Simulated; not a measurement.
# C₂H₇NOSi: geometry optimisation

Aim: relax C₂H₇NOSi at this level.

The runs use an electronic-structure code; RHF/def2-SVP.

## Step 1: The system as given

SMILES `NC1CO[SiH2]1`, 12 atoms, charge 0, spin multiplicity 1.

Atoms are counted from 1 here; the program's logs count them from 0.

Bond lengths: N1–C2 1.444 Å, N1–H6 1.028 Å, N1–H7 1.028 Å, C2–C3 1.574 Å, C2–Si5 1.914 Å, C2–H8 1.112 Å, C3–O4 1.452 Å, C3–H9 1.113 Å, C3–H10 1.116 Å, O4–Si5 1.713 Å, Si5–H11 1.505 Å, Si5–H12 1.509 Å. Angles: C2–N1–H6 111.3°, C2–N1–H7 111.4°, H6–N1–H7 106.7°, N1–C2–C3 122.0°, N1–C2–Si5 121.3°, N1–C2–H8 109.0°, C3–C2–Si5 82.4°, C3–C2–H8 109.6°, Si5–C2–H8 110.1°, C2–C3–O4 102.3°, C2–C3–H9 114.9°, C2–C3–H10 110.4°, O4–C3–H9 109.8°, O4–C3–H10 111.1°, H9–C3–H10 108.2°, C3–O4–Si5 93.4°, C2–Si5–O4 80.9°, C2–Si5–H11 121.2° and more.

Coordinates:

```mol
C2H7NOSi
  3D, bonds by distance, orders not assigned

 12 12  0  0  0  0  0  0  0  0999 V2000
   -0.5097    0.5884    1.5832 N   0  0
   -0.5475   -0.0884    0.3077 C   0  0
   -0.1699    0.6416   -1.0351 C   0  0
    0.7705   -0.2865   -1.6370 O   0  0
    0.8594   -1.2666   -0.2352 Si  0  0
    0.3949    1.0527    1.7319 H   0  0
   -1.2298    1.3206    1.6403 H   0  0
   -1.5327   -0.5912    0.1936 H   0  0
   -1.0230    0.8176   -1.7287 H   0  0
    0.3151    1.6237   -0.8216 H   0  0
    0.5980   -2.7250   -0.4990 H   0  0
    2.1518   -1.1420    0.5339 H   0  0
  1  2  8  0
  1  6  8  0
  1  7  8  0
  2  3  8  0
  2  5  8  0
  2  8  8  0
  3  4  8  0
  3  9  8  0
  3 10  8  0
  4  5  8  0
  5 11  8  0
  5 12  8  0
M  END
```

## Step 2: Relaxation

input.yaml

```yaml
crystal:
  periodic: [false, false, false]
  atoms:
    - { symbol: "N", position_ang: [-0.509703, 0.588437, 1.583188] }
    - { symbol: C, position_ang: [-0.547542, -0.088368, 0.307716] }
    - { symbol: C, position_ang: [-0.169947, 0.641559, -1.035099] }
    - { symbol: O, position_ang: [0.770537, -0.286526, -1.636999] }
    - { symbol: Si, position_ang: [0.859355, -1.266582, -0.235195] }
    - { symbol: H, position_ang: [0.394882, 1.052697, 1.731863] }
    - { symbol: H, position_ang: [-1.229804, 1.320559, 1.640273] }
    - { symbol: H, position_ang: [-1.532735, -0.59124, 0.19363] }
    - { symbol: H, position_ang: [-1.023023, 0.817559, -1.728681] }
    - { symbol: H, position_ang: [0.315106, 1.623713, -0.821621] }
    - { symbol: H, position_ang: [0.598029, -2.724969, -0.498971] }
    - { symbol: H, position_ang: [2.151847, -1.142039, 0.533896] }
basis:
  gaussian: { orbitals: def2-SVP }
hamiltonian:
  xc: hf
output:
  forces: true
relax:
  f_tol: 0.003
  max_steps: 120
```

Command:

```
$ dft run input.yaml --threads 1 --pin off --max-ram 2560MiB --backend cpu --events-out ev --progress --plain --runs-dir out
```

Log, cut to the lines that bear on the results:

```text
Warning: RAYON_NUM_THREADS=1 ignored (pool sized by the plan → 1); use --threads N
[...]
Functional definition: HF
[...]
1191 factors; integrals over basis functions are off by at most 3.8e-4 eV
[...]
mean field -13545.54020639 eV, -497.7894210879 hartree, gradient 1.9e-5 eV, S^2 0.000000; 0 other end points of the search recorded, 0 dependent functions left out
[...]
reference -13545.54020639 eV, -497.7894210879 hartree; 24, 24 occupied and 85, 85 virtual orbitals, 1191 factors
relax step   1: F+E_penalty+E_count = -13545.54020639 eV  Δ(F+E_penalty+E_count) = +0.000e0 eV  max|allowed force component| = 1.661e0 eV/Å  Δτ_max = 0.0000 Å  (34 SCF iters, accepted)
[...]
relax step   3: F+E_penalty+E_count = -13545.66371281 eV  Δ(F+E_penalty+E_count) = -1.450e-2 eV  max|allowed force component| = 1.497e-1 eV/Å  Δτ_max = 0.0196 Å  (34 SCF iters, accepted)
[...]
relax step   5: F+E_penalty+E_count = -13545.66505158 eV  Δ(F+E_penalty+E_count) = -1.625e-4 eV  max|allowed force component| = 1.884e-2 eV/Å  Δτ_max = 0.0047 Å  (26 SCF iters, accepted)
[...]
relax step   7: F+E_penalty+E_count = -13545.66513027 eV  Δ(F+E_penalty+E_count) = -1.127e-5 eV  max|allowed force component| = 9.881e-3 eV/Å  Δτ_max = 0.0031 Å  (24 SCF iters, accepted)
[...]
relax step   9: F+E_penalty+E_count = -13545.66514002 eV  Δ(F+E_penalty+E_count) = -9.805e-7 eV  max|allowed force component| = 6.933e-3 eV/Å  Δτ_max = 0.0012 Å  (22 SCF iters, accepted)
[...]
1191 factors; integrals over basis functions are off by at most 3.5e-4 eV
mean field -13545.66514342 eV, -497.7940124392 hartree, gradient 5.0e-5 eV, S^2 0.000000; 1 other end points of the search recorded, 0 dependent functions left out
[...]
reference -13545.66514342 eV, -497.7940124392 hartree; 24, 24 occupied and 85, 85 virtual orbitals, 1191 factors
Total energy: -13545.66514342 eV, -497.7940124392 hartree
Atom 0 at    -0.510344     0.606393     1.560551 Å, force    -0.000017    -0.000269    -0.000222 eV/Å
Atom 1 at    -0.538054    -0.096296     0.304705 Å, force     0.000895    -0.001868    -0.000651 eV/Å
Atom 2 at    -0.172103     0.638969    -1.023110 Å, force    -0.000072    -0.000334     0.000803 eV/Å
Atom 3 at     0.774082    -0.267070    -1.582491 Å, force     0.000672    -0.000314    -0.000302 eV/Å
Atom 4 at     0.864524    -1.258110    -0.237875 Å, force    -0.001231     0.001653     0.000511 eV/Å
Atom 5 at     0.378053     1.035784     1.743948 Å, force     0.000214     0.000099    -0.000195 eV/Å
Atom 6 at    -1.213407     1.321976     1.611493 Å, force     0.000123     0.000457     0.000090 eV/Å
Atom 7 at    -1.508352    -0.587950     0.201032 Å, force     0.000425     0.000225     0.000008 eV/Å
Atom 8 at    -1.006837     0.782520    -1.711353 Å, force    -0.000327     0.000110    -0.000051 eV/Å
Atom 9 at     0.291494     1.610475    -0.831600 Å, force    -0.000184     0.000308    -0.000010 eV/Å
Atom 10 at     0.578572    -2.681202    -0.508647 Å, force    -0.000166    -0.000176    -0.000260 eV/Å
Atom 11 at     2.139373    -1.160688     0.507347 Å, force    -0.000333     0.000110     0.000279 eV/Å
Dipole moment:    -0.171808     0.207316     0.200469 e Å
```

Run time: 32 s. Hardware: 1 thread of Intel Xeon Platinum 8488C (Sapphire Rapids), shared host; peak memory 0.24 GiB.

The steps of the relaxation:

```
step  energy from step 1 (eV)  largest force component (eV/Å)
   1                   0.0000                          1.6610
   2                  -0.1090                          0.5561
   3                  -0.1235                          0.1497
   4                  -0.1247                          0.0419
   5                  -0.1248                          0.0188
   6                  -0.1249                          0.0075
   7                  -0.1249                          0.0099
   8                  -0.1249                          0.0047
   9                  -0.1249                          0.0069
  10                  -0.1249                          0.0145
  11                  -0.1249                          0.0019
```

Bond lengths before and after, largest changes first:

```
   bond  before (Å)  after (Å)  change (Å)
 O4–Si5       1.713      1.673      -0.040
Si5–H12       1.509      1.480      -0.029
Si5–H11       1.505      1.477      -0.028
  C3–O4       1.452      1.424      -0.027
  N1–H7       1.028      1.004      -0.024
  N1–H6       1.028      1.004      -0.024
 C3–H10       1.116      1.093      -0.023
  C3–H9       1.113      1.091      -0.022
```

## Step 3: Results

| quantity | value |
| --- | --- |
| energy gained | 0.1249 eV |
| root mean square move | 0.033 Å |
| dipole moment | 1.61 D |

What this shows: Bond lengths: N1–C2 1.439 Å, N1–H6 1.004 Å, N1–H7 1.004 Å, C2–C3 1.561 Å, C2–Si5 1.900 Å, C2–H8 1.093 Å, C3–O4 1.424 Å, C3–H9 1.091 Å, C3–H10 1.093 Å, O4–Si5 1.673 Å, Si5–H11 1.477 Å, Si5–H12 1.480 Å. Angles: C2–N1–H6 112.7°, C2–N1–H7 112.2°, H6–N1–H7 107.8°, N1–C2–C3 120.5°, N1–C2–Si5 122.2°, N1–C2–H8 108.6°, C3–C2–Si5 82.7°, C3–C2–H8 109.8°, Si5–C2–H8 110.7°, C2–C3–O4 101.0°, C2–C3–H9 114.8°, C2–C3–H10 111.6°, O4–C3–H9 110.1°, O4–C3–H10 110.6°, H9–C3–H10 108.5°, C3–O4–Si5 95.6°, C2–Si5–O4 80.1°, C2–Si5–H11 119.9° and more. No frequencies were computed here.
